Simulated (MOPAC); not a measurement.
**PM6-D3H4 run of C2H7GaN (SMILES [CH2][Ga]([CH3])[NH2])**

Aim: the vertical ionisation energy of C2H7GaN at PM6-D3H4, from 2 runs. 

The calculation is run with MOPAC 23.2.5.

12 further runs of the same task are left out: 1 that didn't finish, 11 set aside as unsound or not needed.

**1. Starting point**

C2H7GaN has 11 atoms, charge 0, and is taken as a doublet. SMILES: `[CH2][Ga]([CH3])[NH2]`. Geometry: optimised at PM6-D3H4. This is one conformer, not always the lowest.

Bond lengths: C1–Ga2 1.907 Å, Ga2–C3 1.954 Å, Ga2–N4 1.828 Å, C1–H5 1.080 Å, C1–H6 1.081 Å, C3–H7 1.116 Å, C3–H8 1.116 Å, C3–H9 1.115 Å, N4–H10 1.015 Å, N4–H11 1.015 Å. Some angles: C1–Ga2–C3 127.9°, C1–Ga2–N4 115.9°, C3–Ga2–N4 116.2°, Ga2–C1–H5 121.1°, Ga2–C1–H6 120.2°, Ga2–C3–H7 109.6°, Ga2–C3–H8 109.8°, Ga2–C3–H9 110.1°, Ga2–N4–H10 122.7°, Ga2–N4–H11 122.8°.

**2. Vibrational wavenumbers at PM6-D3H4**

Input file run.mop:

```
THERMO FORCE UHF DOUBLET PM6-D3H4 AUX(PRECISION=6) THREADS=1
C2H7GaN charge 0

C     -1.095687 +1     1.711643 +1    -0.223397 +1
Ga    -0.053851 +1     0.118549 +1    -0.114320 +1
C      0.359577 +1    -0.937509 +1     1.476563 +1
N      0.640904 +1    -0.491005 +1    -1.691911 +1
H     -1.254301 +1     2.211401 +1    -1.167907 +1
H     -1.541139 +1     2.132961 +1     0.667174 +1
H     -0.067450 +1    -1.963100 +1     1.367259 +1
H      1.465992 +1    -1.017460 +1     1.599354 +1
H     -0.076212 +1    -0.453488 +1     2.381612 +1
H      1.210184 +1    -1.329511 +1    -1.752618 +1
H      0.487758 +1    -0.021140 +1    -2.578868 +1
```

The run is started by

```bash
$ mopac run.mop
```

run.out:

```text
MOPAC v23.2.5
PM6-D3H4 CALCULATION RESULTS
[...]
           Empirical Formula: C2 H7 N Ga  =    11 atoms
      MOLECULAR POINT GROUP   :   Cs
[...]
 DIPOLE           X         Y         Z       TOTAL
 POINT-CHG.     0.113     0.261     0.006     0.285
 HYBRID         0.289    -0.779     0.003     0.831
 SUM            0.402    -0.518     0.010     0.656
          GRADIENT NORM =   0.03249
[...]
         ENERGY IS NOT MEANINGFULL. ZERO POINT ENERGY PRINTED
[...]
 FREQUENCY           -26.53         C  3 -- H  9         +28.9% (-99.9%)      0.2%
[...]
 FREQUENCY           109.03         C  1 -- H  5         +36.4% (300.2%)      0.0%
[...]
 FREQUENCY          2782.54         N  4 -- H 11         +49.9% ( 73.2%)     97.9%
[...]
 FREQUENCY          2790.77         C  1 -- H  5         +50.9% ( 69.1%)     98.2%
[...]
 FREQUENCY          2817.00         C  3 -- H  9         +37.5% ( 57.6%)     98.2%
[...]
 FREQUENCY          2888.20         N  4 -- H 10         +50.2% ( 68.7%)     99.0%
[...]
   TEMP. (K)   PARTITION FUNCTION   H.O.F.    ENTHALPY  HEAT CAPACITY ENTROPY
                                   KCAL/MOL   CAL/MOLE    CAL/K/MOL  CAL/K/MOL
 298.00  VIB.     0.2249D+03                  3024.0727    18.4403    20.9103
         ROT.     0.9433D+05                   888.2803     2.9808    25.7434
         INT.     0.2122D+08                  3912.3530    21.4212    46.6537
         TRA.     0.1189D+28                  1480.4672     4.9680    40.1277
         TOT.                       45.341    5392.8202    26.3892    86.7814
 200.00  VIB.     0.3948D+02                  1471.4073    13.2200    14.6616
         ROT.     0.5187D+05                   596.1613     2.9808    24.5547
[...]
           FORCE CONSTANT IN CARTESIAN COORDINATES (Millidynes/A)
    ATOM   CHEMICAL       X               Y               Z
   NUMBER   SYMBOL  FORCE CONSTANT  FORCE CONSTANT  FORCE CONSTANT
      1       C        5.799558        6.003935        1.112319
      2      Ga        6.452962        5.978722        0.799385
      3       C        5.483361        5.463117        5.597331
      4       N        6.760441        7.182702        0.108639
      5       H        1.582801        3.260993        0.154800
      6       H        1.532022        3.298962        0.156024
      7       H        1.734405        0.571468        2.934584
      8       H        1.734223        0.571461        2.934773
      9       H        1.615187        3.119663        0.651825
     10       H        4.471706        1.002318        0.080614
[...]
 * JOB ENDED NORMALLY *
[...]
```

Run time: 0.28 s. Hardware: 1 thread of Arm Neoverse V2, shared host.

**3. The singlet cation: a single-point energy at PM6-D3H4**

Input file calc.mop:

```
PM6-D3H4 1SCF CHARGE=1 DISP AUX(PRECISION=6) T=10M THREADS=1
PM6-D3H4 energy

C     -1.095687 1     1.711643 1    -0.223397 1
Ga    -0.053851 1     0.118549 1    -0.114320 1
C      0.359577 1    -0.937509 1     1.476563 1
N      0.640904 1    -0.491005 1    -1.691911 1
H     -1.254301 1     2.211401 1    -1.167907 1
H     -1.541139 1     2.132961 1     0.667174 1
H     -0.067450 1    -1.963100 1     1.367259 1
H      1.465992 1    -1.017460 1     1.599354 1
H     -0.076212 1    -0.453488 1     2.381612 1
H      1.210184 1    -1.329511 1    -1.752618 1
H      0.487758 1    -0.021140 1    -2.578868 1
```

The run is started by

```bash
$ mopac calc.mop
```

calc.out:

```text
MOPAC v23.2.5
PM6-D3H4 CALCULATION RESULTS
[...]
           Empirical Formula: C2 H7 N Ga  =    11 atoms
      MOLECULAR POINT GROUP   :   Cs
[...]
     SCF FIELD WAS ACHIEVED
[...]
                              SUM =        255.04960 KCAL/MOL = FINAL HEAT OF FORMATION
          TOTAL ENERGY            =       -568.91861 EV
          ELECTRONIC ENERGY       =      -1807.72586 EV
          CORE-CORE REPULSION     =       1238.80725 EV
          COSMO AREA              =        123.80 SQUARE ANGSTROMS
          COSMO VOLUME            =        108.36 CUBIC ANGSTROMS
          IONIZATION POTENTIAL    =         14.853740 EV
          HOMO LUMO ENERGIES (EV) =        -14.854 -8.412
          NO. OF FILLED LEVELS    =         11
          MOLECULAR WEIGHT        =        114.8190         POINT GROUP:  Cs
[...]
                             CARTESIAN COORDINATES
   1    C       -1.095687000     1.711643000    -0.223397000
   2   Ga       -0.053851000     0.118549000    -0.114320000
   3    C        0.359577000    -0.937509000     1.476563000
   4    N        0.640904000    -0.491005000    -1.691911000
   5    H       -1.254301000     2.211401000    -1.167907000
   6    H       -1.541139000     2.132961000     0.667174000
   7    H       -0.067450000    -1.963100000     1.367259000
   8    H        1.465992000    -1.017460000     1.599354000
   9    H       -0.076212000    -0.453488000     2.381612000
  10    H        1.210184000    -1.329511000    -1.752618000
  11    H        0.487758000    -0.021140000    -2.578868000
           Empirical Formula: C2 H7 N Ga  =    11 atoms
[...]
              NET ATOMIC CHARGES AND DIPOLE CONTRIBUTIONS
  ATOM NO.   TYPE          CHARGE      No. of ELECS.   s-Pop       p-Pop
    1          C           0.305861        3.6941     1.28026     2.41388
    2         Ga           0.081909        2.9181     1.21513     1.70296
    3          C          -0.434233        4.4342     1.09377     3.34046
    4          N          -0.395998        5.3960     1.47308     3.92292
    5          H           0.158874        0.8411     0.84113
    6          H           0.171645        0.8284     0.82835
    7          H           0.196748        0.8033     0.80325
    8          H           0.196691        0.8033     0.80331
    9          H           0.182864        0.8171     0.81714
   10          H           0.281648        0.7184     0.71835
   11          H           0.253992        0.7460     0.74601
 DIPOLE           X         Y         Z       TOTAL
 POINT-CHG.    -2.199     3.429    -0.525     4.107
 HYBRID        -0.180     0.575    -1.132     1.283
 SUM           -2.379     4.004    -1.657     4.943
[...]
 * JOB ENDED NORMALLY *
[...]
```

Wall time 0.06 s (1 thread of Arm Neoverse V2, shared host).

**4. Outcome**

Level: PM6-D3H4.

| quantity | value |
| --- | --- |
| run 2, PM6-D3H4: heat of formation | 45.3 kcal/mol |
| run 2, PM6-D3H4: lowest harmonic wavenumber | 27i cm⁻¹ (imaginary) |
| run 2, PM6-D3H4: highest harmonic wavenumber | 2888 cm⁻¹ |
| singlet cation: total energy | -20.90737 Eh |
| singlet cation: HOMO energy | -14.85 eV |
| singlet cation: LUMO energy | -8.41 eV |
| singlet cation: HOMO–LUMO gap | 6.44 eV |
| singlet cation: dispersion energy | -3.00 kJ/mol |
| singlet cation: heat of formation | 255.0 kcal/mol |
| vertical ionisation energy (to the singlet cation) | 9.094 eV |

Removing an electron at fixed nuclei costs 9.09 eV (877 kJ/mol). Only the singlet of the ionised species was computed; a triplet could lie lower. 1 mode is imaginary (lowest 27i cm⁻¹); so small a value may be numerical noise or a very soft motion.
